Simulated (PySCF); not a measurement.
# Solver options tried on Se⁻

The same problem is solved with other solver options, one edit a run.

The runs use PySCF 2.14.0; method and basis as typed in the scripts.

2 further runs of the same task are left out: 2 that didn't finish.

### 1 The atom

Se⁻: 1 atom, charge -1, spin multiplicity 2.

### 2 The run that the others are compared with

Contents of input.py:

```python
from pyscf import gto, scf

mol = gto.M(
    atom='Se 0 0 0',
    basis='sapporo-dkh3-dzp-2012',
    charge=-1,
    spin=1,
    verbose=4,
)
mf = scf.UHF(mol)
mf = mf.sfx2c1e()
mf = mf.density_fit(auxbasis='def2-universal-jkfit')
mf.kernel()
mf.analyze()
print('orbital energies (hartree):', [e[max(0, n-3):n+3].round(4) for e, n in zip(mf.mo_energy, mol.nelec)])
```

Started as:

```sh
$ OMP_NUM_THREADS=1 python input.py
```

The log of this run is left out.

Base result: E(SCF) = -2428.056894 Eh, 10 cycles, ⟨S²⟩ = 0.757.

### 3 Cycle limit 200

Edit 1 changes cycle limit: 50 → 200.

Changes to input.py since step 2:

```diff
@@ -12,2 +12,3 @@
 mf = mf.density_fit(auxbasis='def2-universal-jkfit')
+mf.max_cycle = 200
 mf.kernel()
```

Started as:

```sh
$ OMP_NUM_THREADS=1 python input.py
```

The program printed:

```text
PySCF version 2.14.0

[INPUT] verbose = 4
[INPUT] num. atoms = 1
[INPUT] num. electrons = 35
[INPUT] charge = -1
[INPUT] spin (= nelec alpha-beta = 2S) = 1
[INPUT] symmetry False subgroup None
[INPUT] Mole.unit = angstrom
[INPUT] Symbol           X                Y                Z      unit          X                Y                Z       unit  Magmom
[INPUT]  1 Se     0.000000000000   0.000000000000   0.000000000000 AA    0.000000000000   0.000000000000   0.000000000000 Bohr   0.0

nuclear repulsion = 0
number of shells = 15
number of NR pGTOs = 119
number of NR cGTOs = 43
basis = sapporo-dkh3-dzp-2012
ecp = {}

******** <class 'pyscf.df.df_jk.DFsfX2C1eUHF'> ********
method = DFsfX2C1eUHF
initial guess = minao
damping factor = 0
level_shift factor = 0
DIIS = <class 'pyscf.scf.diis.CDIIS'>
diis_start_cycle = 1
diis_space = 8
diis_damp = 0
SCF conv_tol = 1e-09
SCF conv_tol_grad = None
SCF max_cycles = 200
direct_scf = False
number electrons alpha = 18  beta = 17

******** <class 'pyscf.x2c.sfx2c1e.SpinFreeX2CHelper'> ********
approx = 1e
xuncontract = 1
Set gradient conv threshold to 3.16228e-05
******** <class 'pyscf.df.df.DF'> ********
auxbasis = def2-universal-jkfit
init E= -2427.7409997688
[... the frontier-level lines of each cycle are left out ...]

cycle= 1 E= -2428.03497608658  delta_E= -0.294  |g|= 0.154  |ddm|= 0.828
cycle= 2 E= -2428.05516415714  delta_E= -0.0202  |g|= 0.0887  |ddm|= 0.432
cycle= 3 E= -2428.05671404816  delta_E= -0.00155  |g|= 0.0248  |ddm|= 0.0588
cycle= 4 E= -2428.05685789618  delta_E= -0.000144  |g|= 0.00512  |ddm|= 0.0164
cycle= 5 E= -2428.0568913857  delta_E= -3.35e-05  |g|= 0.0012  |ddm|= 0.0126
cycle= 6 E= -2428.05689411973  delta_E= -2.73e-06  |g|= 0.000276  |ddm|= 0.00494
cycle= 7 E= -2428.05689429255  delta_E= -1.73e-07  |g|= 7.11e-05  |ddm|= 0.00141
cycle= 8 E= -2428.05689430622  delta_E= -1.37e-08  |g|= 2.75e-05  |ddm|= 0.000364
cycle= 9 E= -2428.05689430884  delta_E= -2.62e-09  |g|= 2.39e-06  |ddm|= 0.000219
cycle= 10 E= -2428.05689430885  delta_E= -1.18e-11  |g|= 2.11e-07  |ddm|= 1.39e-05
Extra cycle  E= -2428.05689430886  delta_E= -4.55e-13  |g|= 7.35e-08  |ddm|= 4.72e-07
converged SCF energy = -2428.05689430886  <S^2> = 0.75651381  2S+1 = 2.0065032
**** SCF Summaries ****
Total Energy =                       -2428.056894308855135
Nuclear Repulsion Energy =               0.000000000000000
One-electron Energy =                -3389.916987187110408
Two-electron Energy =                  961.860092878255386
Two-electron Coulomb Energy =         1048.947894063333479
DFT Exchange-Correlation Energy =      -87.087801185078092
**** MO energy ****
                             alpha | beta                alpha | beta
MO #1   energy= -467.755425514853  | -467.752351669742  occ= 1 | 1
MO #2   energy= -62.0197083569469  | -62.0182755350955  occ= 1 | 1
MO #3   energy= -54.3481876690865  | -54.3419402576606  occ= 1 | 1
MO #4   energy= -54.3428038705388  | -54.3419402576299  occ= 1 | 1
MO #5   energy= -54.3428038705081  | -54.3396826439791  occ= 1 | 1
MO #6   energy= -8.89826387801154  | -8.89237642956418  occ= 1 | 1
MO #7   energy= -6.42243410911796  | -6.40304373817855  occ= 1 | 1
MO #8   energy= -6.40440610311     | -6.40304373816095  occ= 1 | 1
MO #9   energy= -6.40440610309242  | -6.40080882483091  occ= 1 | 1
MO #10  energy= -2.28906587123058  | -2.28098623540823  occ= 1 | 1
MO #11  energy= -2.28471108411581  | -2.27860383437123  occ= 1 | 1
MO #12  energy= -2.28471108410522  | -2.27860383436066  occ= 1 | 1
MO #13  energy= -2.27198719356262  | -2.2717493506809   occ= 1 | 1
MO #14  energy= -2.27198719355683  | -2.27174935067512  occ= 1 | 1
MO #15  energy= -0.61326202660219  | -0.522022911733453 occ= 1 | 1
MO #16  energy= -0.14312201170377  | -0.0657530866622311 occ= 1 | 1
MO #17  energy= -0.085414446781059 | -0.0657530866576908 occ= 1 | 1
MO #18  energy= -0.0854144467765361 | 0.251832995223834  occ= 1 | 0
MO #19  energy= 0.538802044640228  | 0.578640309791805  occ= 0 | 0
MO #20  energy= 0.571529616966673  | 0.578640309806732  occ= 0 | 0
MO #21  energy= 0.571529616981907  | 0.614677258542994  occ= 0 | 0
MO #22  energy= 0.739804237672505  | 0.762269061662039  occ= 0 | 0
MO #23  energy= 0.857001222636342  | 0.912421480039975  occ= 0 | 0
MO #24  energy= 0.867973661085816  | 0.912421480065786  occ= 0 | 0
MO #25  energy= 0.867973661097395  | 0.938564982569038  occ= 0 | 0
MO #26  energy= 0.905191958823555  | 0.938564982580585  occ= 0 | 0
MO #27  energy= 0.905191958849376  | 0.949228344298644  occ= 0 | 0
MO #28  energy= 4.32401622428528   | 4.36260417421817   occ= 0 | 0
MO #29  energy= 4.35761958824709   | 4.36260417423143   occ= 0 | 0
MO #30  energy= 4.35761958826037   | 4.36717137287855   occ= 0 | 0
MO #31  energy= 5.33863058933392   | 5.35677800578238   occ= 0 | 0
MO #32  energy= 5.34541695942818   | 5.35939529980611   occ= 0 | 0
MO #33  energy= 5.34541695943681   | 5.35939529981468   occ= 0 | 0
MO #34  energy= 5.36539206540166   | 5.3670282545466    occ= 0 | 0
MO #35  energy= 5.36539206541024   | 5.36702825455515   occ= 0 | 0
MO #36  energy= 6.23367089873472   | 6.24438557722711   occ= 0 | 0
MO #37  energy= 10.9225577263448   | 10.9262498415894   occ= 0 | 0
MO #38  energy= 10.924632576241    | 10.927909339094    occ= 0 | 0
MO #39  energy= 10.9246325762509   | 10.9279093391039   occ= 0 | 0
MO #40  energy= 10.9308618232537   | 10.93289265218     occ= 0 | 0
MO #41  energy= 10.9308618232585   | 10.9328926521847   occ= 0 | 0
MO #42  energy= 10.9412602662006   | 10.9412146738815   occ= 0 | 0
MO #43  energy= 10.9412602662055   | 10.9412146738863   occ= 0 | 0

To work with the spin densities directly, `use mulliken_meta_spin()` only printing them here.

 ** Mulliken spin pop alpha/beta on meta-lowdin orthogonal AOs **
 ** Mulliken Spin Density (per AO)  **
spin_pop of  0 Se 1s       -0.00000
spin_pop of  0 Se 2s       -0.00000
spin_pop of  0 Se 3s        0.00000
spin_pop of  0 Se 4s        0.00025
spin_pop of  0 Se 5s        0.00020
spin_pop of  0 Se 6s        0.00001
spin_pop of  0 Se 2px      -0.00000
spin_pop of  0 Se 2py      -0.00000
spin_pop of  0 Se 2pz      -0.00000
spin_pop of  0 Se 3px       0.00000
spin_pop of  0 Se 3py       0.00001
spin_pop of  0 Se 3pz       0.00000
spin_pop of  0 Se 4px       0.10182
spin_pop of  0 Se 4py       0.87022
spin_pop of  0 Se 4pz       0.03121
spin_pop of  0 Se 5px      -0.00250
spin_pop of  0 Se 5py       0.00207
spin_pop of  0 Se 5pz      -0.00292
spin_pop of  0 Se 6px       0.00001
spin_pop of  0 Se 6py       0.00007
spin_pop of  0 Se 6pz       0.00001
spin_pop of  0 Se 3dxy     -0.00001
spin_pop of  0 Se 3dyz     -0.00001
spin_pop of  0 Se 3dz^2    -0.00000
spin_pop of  0 Se 3dxz     -0.00000
spin_pop of  0 Se 3dx2-y2   -0.00001
spin_pop of  0 Se 4dxy     -0.00011
spin_pop of  0 Se 4dyz     -0.00003
spin_pop of  0 Se 4dz^2    -0.00009
spin_pop of  0 Se 4dxz     -0.00000
spin_pop of  0 Se 4dx2-y2   -0.00020
spin_pop of  0 Se 5dxy      0.00000
spin_pop of  0 Se 5dyz      0.00000
spin_pop of  0 Se 5dz^2     0.00000
spin_pop of  0 Se 5dxz      0.00000
spin_pop of  0 Se 5dx2-y2    0.00000
spin_pop of  0 Se 4f-3      0.00000
spin_pop of  0 Se 4f-2      0.00000
spin_pop of  0 Se 4f-1      0.00000
spin_pop of  0 Se 4f+0      0.00000
spin_pop of  0 Se 4f+1      0.00000
spin_pop of  0 Se 4f+2      0.00000
spin_pop of  0 Se 4f+3      0.00000
 ** Mulliken Spin Density (per atom)  **
spin density of  0 Se =      1.00000
 ** Mulliken pop alpha/beta on meta-lowdin orthogonal AOs **
 ** Mulliken pop       alpha | beta **
pop of  0 Se 1s        1.00000 | 1.00000
pop of  0 Se 2s        1.00000 | 1.00000
pop of  0 Se 3s        1.00000 | 1.00000
pop of  0 Se 4s        0.99756 | 0.99731
pop of  0 Se 5s        0.00117 | 0.00097
pop of  0 Se 6s        0.00001 | 0.00000
pop of  0 Se 2px       1.00000 | 1.00000
pop of  0 Se 2py       1.00000 | 1.00000
pop of  0 Se 2pz       1.00000 | 1.00000
pop of  0 Se 3px       1.00000 | 1.00000
pop of  0 Se 3py       1.00000 | 0.99999
pop of  0 Se 3pz       1.00000 | 1.00000
pop of  0 Se 4px       0.99206 | 0.89024
pop of  0 Se 4py       0.99638 | 0.12616
pop of  0 Se 4pz       0.99167 | 0.96045
pop of  0 Se 5px       0.00787 | 0.01037
pop of  0 Se 5py       0.00354 | 0.00147
pop of  0 Se 5pz       0.00827 | 0.01119
pop of  0 Se 6px       0.00007 | 0.00006
pop of  0 Se 6py       0.00008 | 0.00001
pop of  0 Se 6pz       0.00007 | 0.00006
pop of  0 Se 3dxy      0.99999 | 1.00000
pop of  0 Se 3dyz      0.99999 | 1.00000
pop of  0 Se 3dz^2     0.99999 | 1.00000
pop of  0 Se 3dxz      1.00000 | 1.00000
pop of  0 Se 3dx2-y2    0.99999 | 0.99999
pop of  0 Se 4dxy      0.00034 | 0.00045
pop of  0 Se 4dyz      0.00010 | 0.00013
pop of  0 Se 4dz^2     0.00027 | 0.00036
pop of  0 Se 4dxz      0.00001 | 0.00002
pop of  0 Se 4dx2-y2    0.00057 | 0.00077
pop of  0 Se 5dxy      0.00000 | 0.00000
pop of  0 Se 5dyz      0.00000 | 0.00000
pop of  0 Se 5dz^2     0.00000 | 0.00000
pop of  0 Se 5dxz      0.00000 | 0.00000
pop of  0 Se 5dx2-y2    0.00000 | 0.00000
pop of  0 Se 4f-3      0.00000 | 0.00000
pop of  0 Se 4f-2      0.00000 | 0.00000
pop of  0 Se 4f-1      0.00000 | 0.00000
pop of  0 Se 4f+0      0.00000 | 0.00000
pop of  0 Se 4f+1      0.00000 | 0.00000
pop of  0 Se 4f+2      0.00000 | 0.00000
pop of  0 Se 4f+3      0.00000 | 0.00000
In total            18.00000 | 17.00000
 ** Mulliken atomic charges   ( Nelec_alpha | Nelec_beta ) **
charge of  0Se =     -1.00000  (    18.00000     17.00000 )
Dipole moment(X, Y, Z, Debye): -0.00000, -0.00000, -0.00000
orbital energies (hartree): [array([-0.1431, -0.0854, -0.0854,  0.5388,  0.5715,  0.5715]), array([-0.522 , -0.0658, -0.0658,  0.2518,  0.5786,  0.5786])]
```

It took 0.67 s on 1 thread of Intel Xeon 6975P-C, shared host; peak memory 0.13 GiB.

Result: E(SCF) = -2428.056894 Eh (no change), 10 cycles, ⟨S²⟩ = 0.757.

### 4 Convergence threshold 0.001 hartree

Edit 2 changes convergence threshold: default → 0.001 hartree.

Changes to input.py since step 2:

```diff
@@ -12,2 +12,3 @@
 mf = mf.density_fit(auxbasis='def2-universal-jkfit')
+mf.conv_tol = 0.001
 mf.kernel()
```

Started as:

```sh
$ OMP_NUM_THREADS=1 python input.py
```

The program printed:

```text
PySCF version 2.14.0

[INPUT] verbose = 4
[INPUT] num. atoms = 1
[INPUT] num. electrons = 35
[INPUT] charge = -1
[INPUT] spin (= nelec alpha-beta = 2S) = 1
[INPUT] symmetry False subgroup None
[INPUT] Mole.unit = angstrom
[INPUT] Symbol           X                Y                Z      unit          X                Y                Z       unit  Magmom
[INPUT]  1 Se     0.000000000000   0.000000000000   0.000000000000 AA    0.000000000000   0.000000000000   0.000000000000 Bohr   0.0

nuclear repulsion = 0
number of shells = 15
number of NR pGTOs = 119
number of NR cGTOs = 43
basis = sapporo-dkh3-dzp-2012
ecp = {}

******** <class 'pyscf.df.df_jk.DFsfX2C1eUHF'> ********
method = DFsfX2C1eUHF
initial guess = minao
damping factor = 0
level_shift factor = 0
DIIS = <class 'pyscf.scf.diis.CDIIS'>
diis_start_cycle = 1
diis_space = 8
diis_damp = 0
SCF conv_tol = 0.001
SCF conv_tol_grad = None
SCF max_cycles = 50
direct_scf = False
number electrons alpha = 18  beta = 17

******** <class 'pyscf.x2c.sfx2c1e.SpinFreeX2CHelper'> ********
approx = 1e
xuncontract = 1
Set gradient conv threshold to 0.0316228
******** <class 'pyscf.df.df.DF'> ********
auxbasis = def2-universal-jkfit
init E= -2427.7409997688
[... the frontier-level lines of each cycle are left out ...]

cycle= 1 E= -2428.03497608658  delta_E= -0.294  |g|= 0.154  |ddm|= 0.828
cycle= 2 E= -2428.05516415714  delta_E= -0.0202  |g|= 0.0887  |ddm|= 0.432
cycle= 3 E= -2428.05671404816  delta_E= -0.00155  |g|= 0.0248  |ddm|= 0.0588
cycle= 4 E= -2428.05685789618  delta_E= -0.000144  |g|= 0.00512  |ddm|= 0.0164
Extra cycle  E= -2428.05688696124  delta_E= -2.91e-05  |g|= 0.00228  |ddm|= 0.00968
converged SCF energy = -2428.05688696124  <S^2> = 0.75614074  2S+1 = 2.0061313
**** SCF Summaries ****
Total Energy =                       -2428.056886961244800
Nuclear Repulsion Energy =               0.000000000000000
One-electron Energy =                -3389.898587888389557
Two-electron Energy =                  961.841700927144643
Two-electron Coulomb Energy =         1048.928358497889349
DFT Exchange-Correlation Energy =      -87.086657570744705
**** MO energy ****
                             alpha | beta                alpha | beta
MO #1   energy= -467.754227787724  | -467.751219111204  occ= 1 | 1
MO #2   energy= -62.018706989785   | -62.0172627218448  occ= 1 | 1
MO #3   energy= -54.3471551078878  | -54.340904948815   occ= 1 | 1
MO #4   energy= -54.3417560959698  | -54.3409049487842  occ= 1 | 1
MO #5   energy= -54.3417560959392  | -54.3386734002772  occ= 1 | 1
MO #6   energy= -8.89756621433436  | -8.89177800847421  occ= 1 | 1
MO #7   energy= -6.42167062185495  | -6.40235548256041  occ= 1 | 1
MO #8   energy= -6.40372155883757  | -6.40235548254279  occ= 1 | 1
MO #9   energy= -6.40372155881998  | -6.40038867197874  occ= 1 | 1
MO #10  energy= -2.28849047356543  | -2.28044694045     occ= 1 | 1
MO #11  energy= -2.2841079319497   | -2.27801233054358  occ= 1 | 1
MO #12  energy= -2.28410793193914  | -2.27801233053304  occ= 1 | 1
MO #13  energy= -2.27125681730038  | -2.27096758787801  occ= 1 | 1
MO #14  energy= -2.27125681729458  | -2.27096758787223  occ= 1 | 1
MO #15  energy= -0.612546730908081 | -0.522363581917741 occ= 1 | 1
MO #16  energy= -0.141547007116905 | -0.06575148936591  occ= 1 | 1
MO #17  energy= -0.0854796639125547 | -0.0657514893614498 occ= 1 | 1
MO #18  energy= -0.0854796639080739 | 0.251550212683705  occ= 1 | 0
MO #19  energy= 0.539543604950481  | 0.578530868537345  occ= 0 | 0
MO #20  energy= 0.571526419970264  | 0.578530868552391  occ= 0 | 0
MO #21  energy= 0.571526419985551  | 0.614390824128519  occ= 0 | 0
MO #22  energy= 0.739854574120061  | 0.762409923828034  occ= 0 | 0
MO #23  energy= 0.857483577279714  | 0.912677523630724  occ= 0 | 0
MO #24  energy= 0.868379996483992  | 0.912677523656546  occ= 0 | 0
MO #25  energy= 0.868379996495574  | 0.938483997391741  occ= 0 | 0
MO #26  energy= 0.905319749287082  | 0.938483997403283  occ= 0 | 0
MO #27  energy= 0.905319749312885  | 0.949010433020952  occ= 0 | 0
MO #28  energy= 4.32479498748813   | 4.36298730530978   occ= 0 | 0
MO #29  energy= 4.35813068393107   | 4.36298730532288   occ= 0 | 0
MO #30  energy= 4.35813068394422   | 4.36723697031359   occ= 0 | 0
MO #31  energy= 5.33917663762754   | 5.3570751492053    occ= 0 | 0
MO #32  energy= 5.3459774712137    | 5.35976868551414   occ= 0 | 0
MO #33  energy= 5.34597747122232   | 5.35976868552273   occ= 0 | 0
MO #34  energy= 5.36602727001993   | 5.3676507727756    occ= 0 | 0
MO #35  energy= 5.36602727002861   | 5.36765077278421   occ= 0 | 0
MO #36  energy= 6.23422818599183   | 6.24473090485191   occ= 0 | 0
MO #37  energy= 10.9230885731745   | 10.9267316015043   occ= 0 | 0
MO #38  energy= 10.9251894045314   | 10.9284247606555   occ= 0 | 0
MO #39  energy= 10.9251894045413   | 10.9284247606654   occ= 0 | 0
MO #40  energy= 10.9314968280696   | 10.9335088870777   occ= 0 | 0
MO #41  energy= 10.9314968280744   | 10.9335088870825   occ= 0 | 0
MO #42  energy= 10.9420263021166   | 10.9419983226525   occ= 0 | 0
MO #43  energy= 10.9420263021214   | 10.9419983226573   occ= 0 | 0

To work with the spin densities directly, `use mulliken_meta_spin()` only printing them here.

 ** Mulliken spin pop alpha/beta on meta-lowdin orthogonal AOs **
 ** Mulliken Spin Density (per AO)  **
spin_pop of  0 Se 1s       -0.00000
spin_pop of  0 Se 2s       -0.00000
spin_pop of  0 Se 3s        0.00000
spin_pop of  0 Se 4s        0.00020
spin_pop of  0 Se 5s        0.00025
spin_pop of  0 Se 6s        0.00001
spin_pop of  0 Se 2px      -0.00000
spin_pop of  0 Se 2py      -0.00000
spin_pop of  0 Se 2pz      -0.00000
spin_pop of  0 Se 3px       0.00000
spin_pop of  0 Se 3py       0.00001
spin_pop of  0 Se 3pz       0.00000
spin_pop of  0 Se 4px       0.10158
spin_pop of  0 Se 4py       0.86985
spin_pop of  0 Se 4pz       0.03099
spin_pop of  0 Se 5px      -0.00227
spin_pop of  0 Se 5py       0.00243
spin_pop of  0 Se 5pz      -0.00270
spin_pop of  0 Se 6px       0.00001
spin_pop of  0 Se 6py       0.00007
spin_pop of  0 Se 6pz       0.00001
spin_pop of  0 Se 3dxy     -0.00001
spin_pop of  0 Se 3dyz     -0.00001
spin_pop of  0 Se 3dz^2    -0.00000
spin_pop of  0 Se 3dxz     -0.00000
spin_pop of  0 Se 3dx2-y2   -0.00001
spin_pop of  0 Se 4dxy     -0.00011
spin_pop of  0 Se 4dyz     -0.00003
spin_pop of  0 Se 4dz^2    -0.00009
spin_pop of  0 Se 4dxz     -0.00000
spin_pop of  0 Se 4dx2-y2   -0.00020
spin_pop of  0 Se 5dxy      0.00000
spin_pop of  0 Se 5dyz      0.00000
spin_pop of  0 Se 5dz^2     0.00000
spin_pop of  0 Se 5dxz      0.00000
spin_pop of  0 Se 5dx2-y2    0.00000
spin_pop of  0 Se 4f-3      0.00000
spin_pop of  0 Se 4f-2      0.00000
spin_pop of  0 Se 4f-1      0.00000
spin_pop of  0 Se 4f+0      0.00000
spin_pop of  0 Se 4f+1      0.00000
spin_pop of  0 Se 4f+2      0.00000
spin_pop of  0 Se 4f+3      0.00000
 ** Mulliken Spin Density (per atom)  **
spin density of  0 Se =      1.00000
 ** Mulliken pop alpha/beta on meta-lowdin orthogonal AOs **
 ** Mulliken pop       alpha | beta **
pop of  0 Se 1s        1.00000 | 1.00000
pop of  0 Se 2s        1.00000 | 1.00000
pop of  0 Se 3s        1.00000 | 1.00000
pop of  0 Se 4s        0.99762 | 0.99742
pop of  0 Se 5s        0.00119 | 0.00095
pop of  0 Se 6s        0.00001 | 0.00000
pop of  0 Se 2px       1.00000 | 1.00000
pop of  0 Se 2py       1.00000 | 1.00000
pop of  0 Se 2pz       1.00000 | 1.00000
pop of  0 Se 3px       1.00000 | 1.00000
pop of  0 Se 3py       1.00000 | 0.99999
pop of  0 Se 3pz       1.00000 | 1.00000
pop of  0 Se 4px       0.99204 | 0.89046
pop of  0 Se 4py       0.99604 | 0.12619
pop of  0 Se 4pz       0.99167 | 0.96069
pop of  0 Se 5px       0.00789 | 0.01015
pop of  0 Se 5py       0.00387 | 0.00144
pop of  0 Se 5pz       0.00826 | 0.01096
pop of  0 Se 6px       0.00007 | 0.00005
pop of  0 Se 6py       0.00008 | 0.00001
pop of  0 Se 6pz       0.00007 | 0.00006
pop of  0 Se 3dxy      0.99999 | 1.00000
pop of  0 Se 3dyz      0.99999 | 1.00000
pop of  0 Se 3dz^2     0.99999 | 1.00000
pop of  0 Se 3dxz      1.00000 | 1.00000
pop of  0 Se 3dx2-y2    0.99999 | 0.99999
pop of  0 Se 4dxy      0.00032 | 0.00043
pop of  0 Se 4dyz      0.00010 | 0.00012
pop of  0 Se 4dz^2     0.00025 | 0.00034
pop of  0 Se 4dxz      0.00001 | 0.00001
pop of  0 Se 4dx2-y2    0.00054 | 0.00074
pop of  0 Se 5dxy      0.00000 | 0.00000
pop of  0 Se 5dyz      0.00000 | 0.00000
pop of  0 Se 5dz^2     0.00000 | 0.00000
pop of  0 Se 5dxz      0.00000 | 0.00000
pop of  0 Se 5dx2-y2    0.00000 | 0.00000
pop of  0 Se 4f-3      0.00000 | 0.00000
pop of  0 Se 4f-2      0.00000 | 0.00000
pop of  0 Se 4f-1      0.00000 | 0.00000
pop of  0 Se 4f+0      0.00000 | 0.00000
pop of  0 Se 4f+1      0.00000 | 0.00000
pop of  0 Se 4f+2      0.00000 | 0.00000
pop of  0 Se 4f+3      0.00000 | 0.00000
In total            18.00000 | 17.00000
 ** Mulliken atomic charges   ( Nelec_alpha | Nelec_beta ) **
charge of  0Se =     -1.00000  (    18.00000     17.00000 )
Dipole moment(X, Y, Z, Debye): -0.00000, -0.00000, -0.00000
orbital energies (hartree): [array([-0.1415, -0.0855, -0.0855,  0.5395,  0.5715,  0.5715]), array([-0.5224, -0.0658, -0.0658,  0.2516,  0.5785,  0.5785])]
```

It took 0.61 s on 1 thread of Intel Xeon 6975P-C, shared host.

The convergence threshold (0.001 hartree) was meant as a poor choice; here it moves the energy by under 1 mEh. This run: E(SCF) = -2428.056887 Eh, 4 cycles, ⟨S²⟩ = 0.756.

(Continued in part 2 of 3.)
